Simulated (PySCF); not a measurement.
**One shape, several levels: C2H5FZn (SMILES C[CH2][Zn][F])**

We compute a comparison of 6 runs (HF/3-21G, B3LYP/6-31G*, PBE0/def2-SVP, M06-2X/def2-TZVP, MP2/6-31G**) of C2H5FZn. 

The calculation is run with PySCF 2.14.0.

**1. The molecule**

The species is C2H5FZn (9 atoms), meant as a singlet with charge 0. SMILES: `C[CH2][Zn][F]`. The coordinates come from a PBE0-D4/def2-TZVP relaxation.

Bond lengths: C1–C2 1.526 Å, C2–Zn3 1.928 Å, Zn3–F4 1.757 Å, C1–H5 1.093 Å, C1–H6 1.095 Å, C1–H7 1.093 Å, C2–H8 1.094 Å, C2–H9 1.094 Å. Some angles: C1–C2–Zn3 115.3°, C2–Zn3–F4 179.9°, C1–C2–H8 110.5°, C1–C2–H9 110.5°, Zn3–C2–H8 107.0°, Zn3–C2–H9 107.0°, C2–C1–H5 112.1°, C2–C1–H6 111.1°, C2–C1–H7 112.1°, H8–C2–H9 106.0°.

**2. Energy and gradient at HF/3-21G (run 1)**

Contents of calc.py:

```python
import pyscf.grad
from pyscf import gto

mol = gto.M(
    atom='''
C       -0.348200       1.090700      -0.034200
C       -0.045900      -0.275800       0.575200
Zn       0.696200      -1.573500      -0.642100
F        1.372700      -2.758500      -1.749000
H       -1.073500       1.025600      -0.848700
H       -0.765500       1.771900       0.714500
H        0.548000       1.567500      -0.438100
H        0.658500      -0.177700       1.406900
H       -0.953700      -0.716500       0.998600
''',
    basis='3-21g',
    verbose=4,
    spin=0,
    max_memory=1860,
)

myscf = mol.RHF()
myscf.conv_tol = 1e-10
myscf.kernel()
if not myscf.converged:
    myscf = myscf.newton().run(myscf.mo_coeff, myscf.mo_occ)

energy = myscf.e_tot
print('E = %.10f Eh' % energy)
grad = myscf.Gradients().kernel()
dip = myscf.dip_moment()
pop, q = myscf.mulliken_pop()
```

Run with:

```bash
$ OMP_NUM_THREADS=1 python calc.py
```

The log of the run:

```text
PySCF version 2.14.0

[... 65 lines left out ...]
converged SCF energy = -1946.149313973
[... 12 lines left out ...]
Dipole moment(X, Y, Z, Debye): -0.90095,  1.54834,  1.51365
[... 74 lines left out ...]
charge of    8H =      0.22514
```

Run time: 6.3 s. Hardware: 1 thread of Intel Xeon at 2.50GHz (Skylake/Cascade Lake), shared host; peak memory 0.13 GiB.

**3. Energy and forces at B3LYP/6-31G(d) (spherical functions) (run 2)**

Contents of input.py:

```python
from pyscf import gto, dft

mol = gto.M(
    atom='''
C   -0.348200   1.090700  -0.034200
C   -0.045900  -0.275800   0.575200
Zn   0.696200  -1.573500  -0.642100
F    1.372700  -2.758500  -1.749000
H   -1.073500   1.025600  -0.848700
H   -0.765500   1.771900   0.714500
H    0.548000   1.567500  -0.438100
H    0.658500  -0.177700   1.406900
H   -0.953700  -0.716500   0.998600
''',
    verbose=3,
    spin=0,
    basis='6-31g*',
    max_memory=1860,
    charge=0,
)

mf = dft.RKS(mol)
mf.xc = 'b3lyp'
mf.grids.level = 5
mf.conv_tol = 1e-10
mf.kernel()
if not mf.converged:
    mf = mf.newton().run(mf.mo_coeff, mf.mo_occ)

e_tot = mf.e_tot
print('Final energy', e_tot)
grad = mf.nuc_grad_method().kernel()
mf.analyze()
```

Run with:

```bash
$ OMP_NUM_THREADS=1 python input.py
```

The log of the run:

```text
converged SCF energy = -1958.20753504444
[... 18 lines left out ...]
MO #9   energy= -4.81835189004497  occ= 2
[... 10 lines left out ...]
MO #20  energy= -0.464984527460344 occ= 2
[... 10 lines left out ...]
MO #31  energy= 0.00185142325865901 occ= 0
[... 10 lines left out ...]
MO #42  energy= 0.46742412584521   occ= 0
[... 10 lines left out ...]
MO #53  energy= 0.972611210861419  occ= 0
[... 10 lines left out ...]
MO #64  energy= 1.81590988793834   occ= 0
[... 10 lines left out ...]
MO #75  energy= 2.27845410080561   occ= 0
[... 10 lines left out ...]
MO #86  energy= 3.38331340783107   occ= 0
[... 10 lines left out ...]
Dipole moment(X, Y, Z, Debye): -0.98561,  1.73513,  1.60145
```

It took 78 s on 1 thread of Intel Xeon at 2.50GHz (Skylake/Cascade Lake), shared host; peak memory 0.84 GiB.

Runs 3 to 5 aren't shown in full; the table further down has their settings and results.

**4. Energy and gradient at MP2/6-31G(d,p) (spherical functions) (run 6)**

Contents of job.py:

```python
from pyscf import gto, mp

system = gto.Mole()
system.atom = [
    ('C', (-0.348200, 1.090700, -0.034200)),
    ('C', (-0.045900, -0.275800, 0.575200)),
    ('Zn', (0.696200, -1.573500, -0.642100)),
    ('F', (1.372700, -2.758500, -1.749000)),
    ('H', (-1.073500, 1.025600, -0.848700)),
    ('H', (-0.765500, 1.771900, 0.714500)),
    ('H', (0.548000, 1.567500, -0.438100)),
    ('H', (0.658500, -0.177700, 1.406900)),
    ('H', (-0.953700, -0.716500, 0.998600)),
]
system.verbose = 4
system.max_memory = 1860
system.basis = '6-31g**'
system.charge = 0
system.build()

mf = system.RHF()
mf.conv_tol = 1e-10
mf.kernel()
if not mf.converged:
    mf = mf.newton().run(mf.mo_coeff, mf.mo_occ)

pt = mp.MP2(mf, frozen=8).run()
energy = pt.e_tot
print('E = %.10f Eh' % energy)
grad = pt.nuc_grad_method().kernel()
dip = mf.dip_moment()
pop, q = mf.mulliken_pop()
```

Run with:

```bash
$ OMP_NUM_THREADS=1 python job.py
```

The log of the run:

```text
PySCF version 2.14.0

[... 65 lines left out ...]
converged SCF energy = -1955.60508563032
[... 17 lines left out ...]
Dipole moment(X, Y, Z, Debye): -1.00191,  1.71645,  1.69043
[... 111 lines left out ...]
charge of    8H =      0.12498
```

Wall time 74 s (1 thread of Intel Xeon at 2.50GHz (Skylake/Cascade Lake), shared host); peak memory 1.2 GiB.

**5. All runs side by side**

```csv
run,level,integration grid,Cartesian functions,energy (Eh),dipole moment (D) of the reference,HOMO energy (eV),LUMO energy (eV),wall time
1,HF/3-21G,–,no,-1946.149314,2.35,-10.29,2.12,6.3 s
2,B3LYP/6-31G* (spherical functions),5,no,-1958.207535,2.56,-7.57,-0.44,78 s
3,B3LYP/6-31G* (Cartesian functions),5,yes,-1958.218372,2.48,-7.52,-0.41,78 s
4,PBE0/def2-SVP,5,no,-1957.647310,2.68,-7.88,-0.27,76 s
5,M06-2X/def2-TZVP,5,no,-1958.459164,3.00,-9.10,0.02,5 min
6,MP2/6-31G** (spherical functions),–,no,-1956.385527,2.61,-10.44,2.36,74 s
```

**6. Results**

| quantity | value |
| --- | --- |
| run 6: total energy | -1956.38553 Eh |
| run 6: dipole moment (Hartree–Fock density) | 2.61 D |
| run 6: HOMO energy (Hartree–Fock orbitals) | -10.44 eV |
| run 6: LUMO energy (Hartree–Fock orbitals) | 2.36 eV |
| run 6: HOMO–LUMO gap (Hartree–Fock orbitals) | 12.81 eV |
| run 6: correlation energy (8 core orbitals frozen) | -780.4 mEh |
| run 6: largest force on an atom | 0.633 eV/Å |

What this shows: Over runs 1, 2, 3, 4, 5 the dipole moment (its size) runs from 2.35 D (HF/3-21G) to 3.00 D (M06-2X/def2-TZVP). The two ends differ in method and basis. Over runs 1, 2, 3, 4, 5 the HOMO–LUMO gap runs from 7.10 eV (B3LYP/6-31G*) to 12.41 eV (HF/3-21G). Totals of different functionals can't be ranked against each other. All runs together took 10 min, the longest 5 min.
